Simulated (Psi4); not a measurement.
**SiCNCl2F (SMILES N#C[Si](F)(Cl)Cl) at OMP2/cc-pVDZ (density fitting for correlation)**

What is the energy change on altering one bond length of SiCNCl2F at OMP2/cc-pVDZ (density fitting for correlation)? 

Program for the calculation: Psi4 1.11.

4 further runs of the same task are left out: 1 that didn't finish, 3 set aside as unsound or not needed. Runs told in other sessions of the task aren't counted.

## Step 1: The molecule

The species is SiCNCl2F (6 atoms), meant as a singlet with charge 0. SMILES: `N#C[Si](F)(Cl)Cl`. The shape is that of a PBE0-D4/def2-TZVP optimisation.

Bond lengths: N1–C2 1.151 Å, C2–Si3 1.830 Å, Si3–F4 1.572 Å, Si3–Cl5 2.006 Å, Si3–Cl6 2.006 Å. Angles: N1–C2–Si3 179.1°, C2–Si3–F4 107.4°, C2–Si3–Cl5 109.0°, C2–Si3–Cl6 109.0°, F4–Si3–Cl5 109.6°, F4–Si3–Cl6 109.6°, Cl5–Si3–Cl6 112.0°.

## Step 2: The energy at OMP2/cc-pVDZ (density fitting for correlation)

Contents of calc.in:

```
memory 2200 mb

molecule {
  N      1.752600    -1.361000     1.114200
  C      0.923100    -0.763300     0.585900
  Si    -0.381900     0.210300    -0.249400
  F     -1.471500    -0.801900    -0.758800
  Cl     0.422900     1.177100    -1.812500
  Cl    -1.203100     1.474700     1.074300
  symmetry c1
}

set puream true
set e_convergence 1e-09
set d_convergence 1e-08
set scf_type pk
set num_frozen_docc 18

result, w = energy("omp2/cc-pVDZ", return_wfn=True)
```

Launch:

```console
$ psi4 -i calc.in -o calc.out -n 1
```

calc.out:

```text
[...]
  Running in c1 symmetry.
[...]
  Nuclear repulsion =  414.637220120483050
[...]
  Multiplicity = 1
[...]
  Nalpha       = 35
  Nbeta        = 35
[...]
    Number of basis functions: 96
[...]
   @RHF iter   1: -1399.77240630536244   -7.56799e-01   4.48961e-03 DIIS/ADIIS
[...]
   @RHF iter  13: -1399.86530649955012   -6.13909e-12   6.03549e-09 DIIS
[...]
    Orbital Energies [Eh]
    ---------------------
    Doubly Occupied:
       1A   -104.875820     2A   -104.875802     3A    -68.972922
       4A    -26.348718     5A    -15.626654     6A    -11.292575
       7A    -10.605525     8A    -10.605504     9A     -8.072644
      10A     -8.072624    11A     -8.069787    12A     -8.069773
      13A     -8.069767    14A     -8.069752    15A     -6.308587
      16A     -4.417034    17A     -4.416048    18A     -4.415204
      19A     -1.654974    20A     -1.256257    21A     -1.172808
      22A     -1.142229    23A     -0.848511    24A     -0.760377
      25A     -0.725278    26A     -0.714511    27A     -0.641949
      28A     -0.594038    29A     -0.587848    30A     -0.537951
      31A     -0.528224    32A     -0.525010    33A     -0.504071
      34A     -0.503146    35A     -0.494107
[...]
  @RHF Final Energy: -1399.86530649955012
   => Energetics <=
    Nuclear Repulsion Energy =            414.6372201204830503
    One-Electron Energy =               -2760.2529919024859737
    Two-Electron Energy =                 945.7504652824528648
    Total Energy =                      -1399.8653064995501154
[...]
 Multipole Moments:
 ------------------------------------------------------------------------------------
     Multipole            Electronic (a.u.)      Nuclear  (a.u.)        Total (a.u.)
 ------------------------------------------------------------------------------------
 L = 1.  Multiply by 2.5417464519 to convert [e a0] to [Debye]
 Dipole X            :         -1.9300077            1.5047054           -0.4253023
 Dipole Y            :          1.2351055           -0.5990592            0.6360463
 Dipole Z            :         -1.2136683            0.9091388           -0.3045295
 Magnitude           :                                                    0.8235139
[...]
	Warning: cc_lambda option is changed to TRUE
	For this residual convergence, default PCG convergence is:     1.00e-07
[...]
	DF-MP2 Total Energy (a.u.)         : -1400.67919805351312
[...]
	DF-MP2 Total Energy (a.u.)         : -1400.68979771549857
[...]
	DF-OMP2 Total Energy (a.u.)        : -1400.68979771550198
[...]
```

Run time: 92 s. Hardware: 1 thread of Intel Xeon Platinum 8259CL at 2.50GHz (Skylake/Cascade Lake), shared host; peak memory 0.45 GiB.

## Step 3: The distorted shape at the same level

Contents of job.json:

```json
{
 "schema_name": "qcschema_input",
 "schema_version": 1,
 "molecule": {
  "schema_name": "qcschema_molecule",
  "schema_version": 2,
  "symbols": ["N", "C", "Si", "F", "Cl", "Cl"],
  "geometry": [2.09528297, -4.03346923, 4.4685371, 0.52775515, -2.90397993, 3.47019479, -1.93833744, -1.06414258, 1.89170656, -3.99738302, -2.97692336, 0.92908007, 0.79916518, 2.22439662, -3.4251286, -3.49018053, 1.32522714, 4.39313703],
  "molecular_charge": 0,
  "molecular_multiplicity": 1,
  "fix_symmetry": "c1"
 },
 "driver": "energy",
 "model": {
  "method": "omp2",
  "basis": "cc-pVDZ"
 },
 "keywords": {
  "puream": true,
  "e_convergence": 1e-09,
  "d_convergence": 1e-08,
  "scf_type": "pk",
  "num_frozen_docc": 18
 }
}
```

Launch:

```console
$ psi4 --qcschema job.json -n 1 --memory 2200MB
```

stdout:

```text
[...]
  Running in c1 symmetry.
[...]
  Nuclear repulsion =  354.778717279089847
[...]
  Multiplicity = 1
[...]
  Nalpha       = 35
  Nbeta        = 35
[...]
    Number of basis functions: 96
[...]
   @RHF iter   1: -1399.47724840749493   -1.12382e+00   5.51019e-03 ADIIS/DIIS
[...]
   @RHF iter  16: -1399.67461498054513   -9.32232e-12   7.11673e-09 DIIS
[...]
    Orbital Energies [Eh]
    ---------------------
    Doubly Occupied:
       1A   -104.934581     2A   -104.790407     3A    -69.056374
       4A    -26.406511     5A    -15.675750     6A    -11.341686
       7A    -10.662916     8A    -10.508966     9A     -8.129970
      10A     -8.126920    11A     -8.126787    12A     -7.976017
      13A     -7.973352    14A     -7.973348    15A     -6.386040
      16A     -4.494043    17A     -4.492868    18A     -4.492096
      19A     -1.707386    20A     -1.299854    21A     -1.207995
      22A     -0.988511    23A     -0.898321    24A     -0.805594
      25A     -0.771120    26A     -0.761547    27A     -0.669663
      28A     -0.625398    29A     -0.582393    30A     -0.573693
      31A     -0.549971    32A     -0.543798    33A     -0.404015
      34A     -0.403991    35A     -0.374025
[...]
  @RHF Final Energy: -1399.67461498054513
   => Energetics <=
    Nuclear Repulsion Energy =            354.7787172790898467
    One-Electron Energy =               -2639.4748547236431477
    Two-Electron Energy =                 885.0215224640079441
    Total Energy =                      -1399.6746149805453570
[...]
 Multipole Moments:
 ------------------------------------------------------------------------------------
     Multipole            Electronic (a.u.)      Nuclear  (a.u.)        Total (a.u.)
 ------------------------------------------------------------------------------------
 L = 1.  Multiply by 2.5417464519 to convert [e a0] to [Debye]
 Dipole X            :         -2.7000570            1.3493778           -1.3506792
 Dipole Y            :          0.2168246           -0.7856529           -0.5688283
 Dipole Z            :          0.6993312            1.2108191            1.9101503
 Magnitude           :                                                    2.4076076
[...]
	Warning: cc_lambda option is changed to TRUE
	For this residual convergence, default PCG convergence is:     1.00e-07
[...]
	DF-MP2 Total Energy (a.u.)         : -1400.51098782540612
[...]
	DF-MP2 Total Energy (a.u.)         : -1400.52853805329005
[...]
	DF-OMP2 Total Energy (a.u.)        : -1400.52853805337281
[...]
```

The result, in JSON:

```text
{
 "driver": "energy",
 "model": {
  "method": "omp2",
  "basis": "cc-pVDZ"
 },
 "success": true,
 "return_result": -1400.5285380533728,
 "properties": {
  "calcinfo_nbasis": 96,
  "calcinfo_nmo": 96,
  "calcinfo_nalpha": 35,
  "calcinfo_nbeta": 35,
  "calcinfo_natom": 6,
  "nuclear_repulsion_energy": 354.77871727908985,
  "return_energy": -1400.5285380533728,
  "scf_one_electron_energy": -2639.474854723643,
  "scf_two_electron_energy": 885.021522464008,
  "scf_dipole_moment": [-1.350679230112914, -0.5688283095061006, 1.9101503156817934],
  "scf_total_energy": -1399.6746149805451,
  "scf_iterations": 16,
  "mp2_singles_energy": 0.0,
  "mp2_doubles_energy": -0.836372844861033,
  "mp2_correlation_energy": -0.8363728448609891,
  "mp2_total_energy": -1400.5109878254061
 }
}
```

Wall time 86 s (1 thread of Intel Xeon Platinum 8259CL at 2.50GHz (Skylake/Cascade Lake), shared host); peak memory 0.43 GiB.

## Step 4: What came out

Level: OMP2/cc-pVDZ (density fitting for correlation), 18 core orbitals frozen.

| quantity | value |
| --- | --- |
| first shape: total energy | -1400.68980 Eh |
| first shape: HOMO energy (Hartree–Fock orbitals) | -13.45 eV |
| first shape: LUMO energy (Hartree–Fock orbitals) | 2.57 eV |
| first shape: HOMO–LUMO gap (Hartree–Fock orbitals) | 16.01 eV |
| first shape: correlation energy (18 core orbitals frozen) | -824.5 mEh |
| distorted shape: total energy | -1400.52854 Eh |
| distorted shape: HOMO energy (Hartree–Fock orbitals) | -10.18 eV |
| distorted shape: LUMO energy (Hartree–Fock orbitals) | -3.15 eV |
| distorted shape: HOMO–LUMO gap (Hartree–Fock orbitals) | 7.03 eV |
| distorted shape: correlation energy (18 core orbitals frozen) | -853.9 mEh |
| energy change with the Si3–Cl5 bond stretched from 2.006 to 3.611 Å | 4.388 eV |

One bond (distorted shape) is far stretched, which a spin-restricted single reference describes badly; perturbation theory on it can break down and give far too much correlation. With the Si3–Cl5 bond stretched from 2.006 to 3.611 Å the energy rises by 4.39 eV (423 kJ/mol). The first shape isn't relaxed at this level, so the change isn't measured from a minimum. A restricted reference can't describe the breaking bond well at this length.
